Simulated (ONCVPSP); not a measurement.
**Germanium: generating and testing an ONCV potential**

Do these settings give a usable potential? It is generated, then checked for transferability, scattering, ghosts and hardness.

Program: ONCVPSP 4.0.1.1 (patched build). Reference atom: PBEsol, scalar-relativistic, spherical and spin-unpolarised. All values are calculated.

**1. The design**

Typed settings, in words:

```
element                 : germanium (Ge, Z = 32)
type                    : optimised norm-conserving Vanderbilt (ONCV)
frozen core             : [Ar] 3d10
valence charge          : 4
reference configuration : 4s2 4p2
partial waves           : 4s: rc 1.40 bohr, ncon 3, nbas 7, qcut 5.5 1/bohr, 2 projectors, debl 0.3 Ha; 4p: rc 2.35 bohr, ncon 4, nbas 7, qcut 3.6 1/bohr, 1 projector; d scattering state at 0.05 Ha: rc 2.40 bohr, ncon 5, nbas 8, qcut 4.2 1/bohr, 1 projector
local potential         : polynomial inside 1.25 bohr (lpopt 5, dvloc0 0 Ha)
core correction         : Teter function, fcfact 2.75, rcfact 1.4
```

The outer shells as boxes (Hund's rule for the drawing; the calculation is spin-unpolarised):

```
[Ar] core
3d [↑↓][↑↓][↑↓][↑↓][↑↓]
4s [↑↓]
4p [↑ ][↑ ][  ]
```

**2. The generation run**

Ge.dat

```
# ATOM AND REFERENCE CONFIGURATION
# atsym  z   nc   nv     iexc    psfile
  Ge 32.00    6    2  -116133      upf
#
#   n    l    f
    1    0    2.00
    2    0    2.00
    2    1    6.00
    3    0    2.00
    3    1    6.00
    3    2   10.00
    4    0    2.00
    4    1    2.00
#
# PSEUDOPOTENTIAL AND OPTIMIZATION
# lmax
    2
#
#   l,   rc,      ep,       ncon, nbas, qcut
    0    1.40    0.00    3    7    5.50
    1    2.35    0.00    4    7    3.60
    2    2.40    0.05    5    8    4.20
#
# LOCAL POTENTIAL
# lloc, lpopt,  rc(5),   dvloc0
    4    5    1.25    0.00
#
# VANDERBILT-KLEINMAN-BYLANDER PROJECTORs
# l, nproj, debl
    0    2    0.30
    1    1    2.40
    2    1    2.80
#
# MODEL CORE CHARGE
# icmod, fcfact, rcfact
    3    2.75    1.40
#
# LOG DERIVATIVE ANALYSIS
# epsh1, epsh2, depsh
   -2.00    5.00    0.02
#
# OUTPUT GRID
# rlmax, drl
    6.00    0.01
#
# TEST CONFIGURATIONS
# ncnf
    4
# nvcnf
#   n    l    f
    2
    4    0    2.00
    4    1    1.00
#
    2
    4    0    2.00
    4    1    0.00
#
    2
    4    0    1.00
    4    1    0.00
#
    2
    4    0    2.00
    4    1    1.50
#
```

Launch:

```
$ oncvpsp.x < Ge.dat > Ge.out
```

The output, Ge.out (without the consistency checks and plot data):

```text
ONCVPSP  (Optimized Norm-Conservinng Vanderbilt PSeudopotential)
scalar-relativistic version 4.0.1.1, modified

#   n    l    f        energy (Ha)
    1    0    2.00    -4.0247926E+02
    2    0    2.00    -5.0369946E+01
    2    1    6.00    -4.4028549E+01
    3    0    2.00    -6.1781554E+00
    3    1    6.00    -4.2418163E+00
    3    2   10.00    -1.0772108E+00
    4    0    2.00    -4.3157489E-01
    4    1    2.00    -1.4321623E-01

Reference configufation results
  iterations    26
  all-electron total energy (Ha)   -2.09729404D+03

Begin loop to  construct optimized pseudo wave functions
and semi-local pseudopoentials for all angular momenta

WARNING wellstate: negative energy specified for n= 5 l=  0
WARNING scattering state with energy  0.25000000
WARNING will be used for the first projector

   Wellstate for l =  0  n =  5
     eigenvalue =   0.2500
     asymptotic potential =   0.7500
     half-point radius =  5.8803

Calculating optimized projector #   1

 for l=   0

    Fraction of norm inside rc  0.173365
    Optimizing pswf for qcut=   5.51 a_B^-1,  ecut=  15.18 Ha
    Residual kinetic energy error=  1.20D-04 Ha

    Energy error per electron        Cutoff
         Ha          eV             Ha
         0.01000     0.27211        6.11
         0.00100     0.02721        8.77
         0.00010     0.00272       24.03
         0.00001     0.00027       98.87

Calculating optimized projector #   2

 for l=   0

    Fraction of norm inside rc  0.063898
    Optimizing pswf for qcut=   5.51 a_B^-1,  ecut=  15.18 Ha
    Residual kinetic energy error=  3.90D-05 Ha

    Energy error per electron        Cutoff
         Ha          eV             Ha
         0.01000     0.27211        6.16
         0.00100     0.02721        9.68
         0.00010     0.00272       13.17
         0.00001     0.00027       92.84

Calculating optimized projector #   1

 for l=   1

    Fraction of norm inside rc  0.386486
    Optimizing pswf for qcut=   3.60 a_B^-1,  ecut=   6.47 Ha
    Residual kinetic energy error=  1.76D-04 Ha

    Energy error per electron        Cutoff
         Ha          eV             Ha
         0.01000     0.27211        1.79
         0.00100     0.02721        2.85
         0.00010     0.00272        8.93
         0.00001     0.00027       24.53

   Wellstate for l =  2  n =  4
     eigenvalue =   0.0500
     asymptotic potential =   0.5500
     half-point radius = 25.1570

Calculating optimized projector #   1

 for l=   2

    Fraction of norm inside rc  0.008507
    Optimizing pswf for qcut=   4.21 a_B^-1,  ecut=   8.85 Ha
    Residual kinetic energy error=  6.88D-05 Ha

    Energy error per electron        Cutoff
         Ha          eV             Ha
         0.01000     0.27211        0.42
         0.00100     0.02721        1.75
         0.00010     0.00272        7.92
         0.00001     0.00027       31.01

Construct Vanderbilt / Kleinmman-Bylander projectors

B matrix Hermiticity error, ll=   0
   1   2    2.7727E-05

  Orthonormal projector coefficients -1.1162E+01  3.4839E+00

Model core correction analysis
  based on d2Exc/dn_idn_j

d2excae - all-electron derivatives

   -3.190151D-02   -2.442853D-02
   -2.442777D-02   -2.641471D-02

d2excps - pseudofunction derivatives with no core correction

   -4.183813D-02   -2.845492D-02
   -2.845821D-02   -2.786598D-02

rms 2nd derivative error    5.772757E-03

rmatch, rhocmatch    1.5203    0.6875

Teter function model core charge with specified parameters

d2excps - pseudofunction derivatives with core correction

   -3.350321D-02   -2.469517D-02
   -2.469448D-02   -2.629098D-02

rms 2nd derivative error    8.250758E-04

Pseudoatom total energy   -3.841077

Diagnostic tests using Vanderbilt-Kleinman-Bylander pseudopotentials
  1 or more projectors used as specified by nproj input data

   l    rcore       rmatch      e in        delta e   norm test  slope test

   0   1.4065956   1.4493029  -0.4315749  -0.0000520   0.9999768   1.0002951
run_diag: lschvkbbe ERROR   2   1   0  60  2.49999997E-01  1.74999997E-01
   0   1.4065956   1.4493029   0.2500000  -0.0750000   0.0454336   0.8185117

   1   2.3528574   2.4242952  -0.1432162  -0.0000004   1.0000003   1.0000109

   2   2.4098362   2.4830040   0.0500000   0.0000023   1.0000009   1.0000009

 Testing for bound ghosts
   n   l    E NL Schr. Eq   E Basis Diag.   E Cutoff

       0                       -7.604980     93.75  WARNING - GHOST(-)
   1   0       -0.431627       -0.402583     93.75

   2   1       -0.143217       -0.138634     27.67

 Testing for highly-localized positive-energy ghosts
       l    <radius>/rc     E Basis Diag.   E Cutoff

Test configuration 0

   n   l     f        eae           eps        diff
   1   0  2.0000 -402.47925915
   2   0  2.0000  -50.36994596
   2   1  6.0000  -44.02854919
   3   0  2.0000   -6.17815540
   3   1  6.0000   -4.24181632
   3   2 10.0000   -1.07721084
   4   0  2.0000   -0.43157489   -0.43162689   -5.20D-05
   4   1  2.0000   -0.14321623   -0.14321659   -3.53D-07

    Total energies and differences
      AE_ref= -2.09729404D+03  AE_tst= -2.09729404D+03  dif=  0.00D+00
      PS_ref= -3.84107704D+00  PS_tst= -3.84107704D+00  dif= -3.55D-15
      PSP excitation error=  3.55D-15

Test configuration 1

   n   l     f        eae           eps        diff
   1   0  2.0000 -402.81481964
   2   0  2.0000  -50.70273372
   2   1  6.0000  -44.36169648
   3   0  2.0000   -6.51055147
   3   1  6.0000   -4.57423367
   3   2 10.0000   -1.40889149
   4   0  2.0000   -0.73106627   -0.73210576   -1.04D-03
   4   1  1.0000   -0.41368296   -0.41425453   -5.72D-04

    Total energies and differences
      AE_ref= -2.09729404D+03  AE_tst= -2.09702014D+03  dif=  2.74D-01
      PS_ref= -3.84107704D+00  PS_tst= -3.56698147D+00  dif=  2.74D-01
      PSP excitation error= -1.94D-04

Test configuration 2

   n   l     f        eae           eps        diff
   1   0  2.0000 -403.22436181
   2   0  2.0000  -51.10592045
   2   1  6.0000  -44.76566347
   3   0  2.0000   -6.91266269
   3   1  6.0000   -4.97630339
   3   2 10.0000   -1.80910453
   4   0  2.0000   -1.07613442   -1.08146811   -5.33D-03

    Total energies and differences
      AE_ref= -2.09729404D+03  AE_tst= -2.09645239D+03  dif=  8.42D-01
      PS_ref= -3.84107704D+00  PS_tst= -2.99713096D+00  dif=  8.44D-01
      PSP excitation error= -2.30D-03

Test configuration 3

   n   l     f        eae           eps        diff
   1   0  2.0000 -403.75293915
   2   0  2.0000  -51.62171909
   2   1  6.0000  -45.28256486
   3   0  2.0000   -7.42891696
   3   1  6.0000   -5.49206982
   3   2 10.0000   -2.31953567
   4   0  1.0000   -1.48424128   -1.49730944   -1.31D-02

    Total energies and differences
      AE_ref= -2.09729404D+03  AE_tst= -2.09517392D+03  dif=  2.12D+00
      PS_ref= -3.84107704D+00  PS_tst= -1.70939732D+00  dif=  2.13D+00
      PSP excitation error= -1.16D-02

Test configuration 4

   n   l     f        eae           eps        diff
   1   0  2.0000 -402.63642531
   2   0  2.0000  -50.52612253
   2   1  6.0000  -44.18485837
   3   0  2.0000   -6.33420474
   3   1  6.0000   -4.39788099
   3   2 10.0000   -1.23302702
   4   0  2.0000   -0.57417100   -0.57448208   -3.11D-04
   4   1  1.5000   -0.27169449   -0.27178987   -9.54D-05

    Total energies and differences
      AE_ref= -2.09729404D+03  AE_tst= -2.09719096D+03  dif=  1.03D-01
      PS_ref= -3.84107704D+00  PS_tst= -3.73797281D+00  dif=  1.03D-01
      PSP excitation error= -2.76D-05
```

Run time: 2.6 s. Hardware: 1 thread of Intel Xeon 6975P-C, shared host.

The projector energies used in the s channel were -0.432, 0.250 Ha; the program set a typed value aside.

Partial waves on a coarse radial grid (AE all-electron, PS pseudo):

| r (bohr) | 4p AE | 4p PS | 4s AE | 4s PS |
| --- | --- | --- | --- | --- |
| 0.120 | 0.1462 | 0.0046 | 0.1980 | 0.0046 |
| 0.240 | -0.0279 | 0.0182 | 0.0274 | 0.0171 |
| 0.360 | -0.2008 | 0.0409 | -0.2646 | 0.0430 |
| 0.480 | -0.2477 | 0.0723 | -0.3468 | 0.0852 |
| 0.600 | -0.1976 | 0.1114 | -0.2543 | 0.1447 |
| 0.720 | -0.0980 | 0.1567 | -0.0787 | 0.2208 |
| 0.840 | 0.0185 | 0.2063 | 0.1158 | 0.3095 |
| 0.960 | 0.1337 | 0.2585 | 0.2953 | 0.4033 |
| 1.080 | 0.2387 | 0.3116 | 0.4456 | 0.4943 |
| 1.200 | 0.3300 | 0.3644 | 0.5628 | 0.5773 |
| 1.320 | 0.4066 | 0.4160 | 0.6486 | 0.6499 |
| 1.440 | 0.4693 | 0.4649 | 0.7066 | 0.7066 |
| 1.560 | 0.5190 | 0.5096 | 0.7412 | 0.7412 |
| 1.680 | 0.5572 | 0.5483 | 0.7567 | 0.7567 |
| 1.800 | 0.5853 | 0.5792 | 0.7569 | 0.7569 |
| 1.920 | 0.6045 | 0.6015 | 0.7452 | 0.7452 |
| 2.040 | 0.6161 | 0.6151 | 0.7245 | 0.7245 |
| 2.160 | 0.6212 | 0.6211 | 0.6972 | 0.6972 |
| 2.280 | 0.6210 | 0.6210 | 0.6653 | 0.6652 |
| 2.400 | 0.6162 | 0.6162 | 0.6303 | 0.6303 |
| 2.520 | 0.6077 | 0.6077 | 0.5936 | 0.5936 |
| 2.640 | 0.5962 | 0.5962 | 0.5562 | 0.5562 |
| 2.760 | 0.5823 | 0.5823 | 0.5189 | 0.5188 |
| 2.880 | 0.5665 | 0.5665 | 0.4822 | 0.4822 |
| 3.000 | 0.5492 | 0.5492 | 0.4466 | 0.4466 |
| 3.120 | 0.5309 | 0.5309 | 0.4124 | 0.4124 |

Densities times 4π (e/bohr³); a dash where the program caps the true core:

| r (bohr) | pseudo valence | true core | model core |
| --- | --- | --- | --- |
| 0.120 | 0.005868 | – | 1.872 |
| 0.360 | 0.05436 | – | 1.727 |
| 0.600 | 0.1853 | – | 1.468 |
| 0.840 | 0.3922 | – | 1.147 |
| 1.080 | 0.5854 | – | 0.8196 |
| 1.320 | 0.6834 | 1.778 | 0.5327 |
| 1.560 | 0.6649 | 0.5744 | 0.3119 |
| 1.800 | 0.5608 | 0.2009 | 0.1622 |
| 2.040 | 0.4341 | 0.07463 | 0.07335 |
| 2.280 | 0.3186 | 0.02892 | 0.02788 |
| 2.520 | 0.2273 | 0.01155 | 0.00836 |
| 2.760 | 0.1597 | 0.004715 | 0.001717 |
| 3.000 | 0.1114 | 0.001958 | 0.0001498 |

**3. The configuration tests of the same run**

Energies count from the reference configuration 4s2 4p2; the error is all-electron less pseudo.

| valence configuration | charge | ΔE all-electron (eV) | error AE − PS (meV) |
| --- | --- | --- | --- |
| 4s2 4p1 | +1 | 7.453 | -5.3 |
| 4s2 4p0 | +2 | 22.902 | -63 |
| 4s1 4p0 | +3 | 57.690 | -316 |
| 4s2 4p1.5 | +0.5 | 2.805 | -0.8 |

**4. Logarithmic derivatives**

Taken from the files of the generation run. The phase is arctan(r·R′/R) of the radial function R, unwrapped, with energies in Ha. A pole is an energy at which the radial function vanishes at the test radius. The pseudo phase is shifted by a multiple of π to meet the all-electron one at the reference energy. Levels narrower than the energy grid can be missing from the poles. The last column is the largest difference on the grid between −0.5 and +0.5 Ha.

```tsv
channel	radius (bohr)	reference (Ha)	poles AE	poles PS	window around the reference with phases within 0.05 rad (Ha)	largest difference near zero (rad)
s	1.42	-0.43	none	4.82	the whole range	0.000
p	2.38	-0.14	0.86	0.78, 2.60	below 1.0	0.007
d	2.44	0.05	-1.06, 1.85	1.30, 4.22	-0.8 to 0.4	0.042
```

Phases (rad) along the scan:

| E (Ha) | d AE | d PS | p AE | p PS |
| --- | --- | --- | --- | --- |
| -1.98 | 1.314 | -1.819 | 1.264 | 1.263 |
| -1.62 | 1.275 | -1.848 | 1.207 | 1.205 |
| -1.26 | 1.186 | -1.888 | 1.111 | 1.107 |
| -0.90 | -1.887 | -1.949 | 0.908 | 0.902 |
| -0.54 | -2.033 | -2.054 | 0.322 | 0.315 |
| -0.18 | -2.266 | -2.272 | -0.796 | -0.796 |
| 0.18 | -2.886 | -2.892 | -1.284 | -1.287 |
| 0.54 | -3.909 | -3.985 | -1.472 | -1.484 |
| 0.90 | -4.370 | -4.469 | -1.580 | -1.611 |
| 1.26 | -4.556 | -4.690 | -1.668 | -1.767 |
| 1.62 | -4.661 | -4.892 | -1.766 | -2.434 |
| 1.98 | -4.739 | -5.408 | -1.926 | -4.397 |
| 2.34 | -4.816 | -7.096 | -2.336 | -4.637 |
| 2.70 | -4.919 | -7.553 | -3.552 | -4.738 |
| 3.06 | -5.130 | -7.688 | -4.240 | -4.824 |
| 3.42 | -5.943 | -7.759 | -4.449 | -4.941 |
| 3.78 | -7.245 | -7.807 | -4.545 | -5.204 |
| 4.14 | -7.567 | -7.846 | -4.602 | -6.286 |
| 4.50 | -7.684 | -7.881 | -4.643 | -7.336 |
| 4.86 | -7.746 | -7.919 | -4.674 | -7.585 |

**5. Convergence and ghost test**

From the same output: the cutoffs (Ha) at which the residual kinetic energy of the hardest occupied pseudo-wave falls to 1 and 0.1 mHa per electron are 8.8 Ha and 24 Ha.

The program's own ghost test: GHOST(-) flagged for s at -206.9 eV; no localised positive-energy state flagged.

Cutoff (Ha) at which the first wave of each channel reaches a given error (Ha per electron):

| error | s | p | d |
| --- | --- | --- | --- |
| 1.0e-02 | 6.1 | 1.8 | 0.4 |
| 3.2e-03 | 7.5 | 2.3 | 0.9 |
| 1.0e-03 | 8.8 | 2.9 | 1.8 |
| 3.2e-04 | 10.0 | 5.2 | 4.6 |
| 1.0e-04 | 24.0 | 8.9 | 7.9 |
| 3.2e-05 | 68.7 | 21.0 | 16.1 |
| 1.0e-05 | 98.9 | 24.5 | 31.0 |

**6. Summary of results**

| quantity | value |
| --- | --- |
| cutoffs for 1 and 0.1 mHa per electron, occupied waves | 8.8 Ha and 24 Ha |
| bound ghosts | s at -206.94 eV |
| GHOST(+) flags | none at low energy |
| largest test error (AE − PS) | -316 meV, for 4s1 4p0 |
| largest phase difference near zero energy, channels read | 0.042 rad |
| rms error of d²Exc/dn², without and with the model core | 5.77 and 0.83 mHa |
| projector energies reset by the program | s: -0.432, 0.250 Ha |

A bound ghost (s) makes it unfit for use: electrons can fall into a state that the atom doesn't have. By total energies transferability is poor: the largest error is 316 meV on 57.7 eV, for 4s1 4p0. That test lies far up in energy; among those under 40 eV, nearer to bonding, the largest error is 63 meV. It counts as soft on the atom, with 8.8 Ha needed at the looser tolerance. The tighter tolerance needs 24 Ha, and converged work needs a cutoff nearer that. At the looser tolerance the 4s wave is the slowest; 4p needs 3 Ha. Near zero energy the largest phase difference among the channels read is 0.04 rad, in the d channel (at the energies tabulated). These are tests on the free atom; a crystal test is still owed.
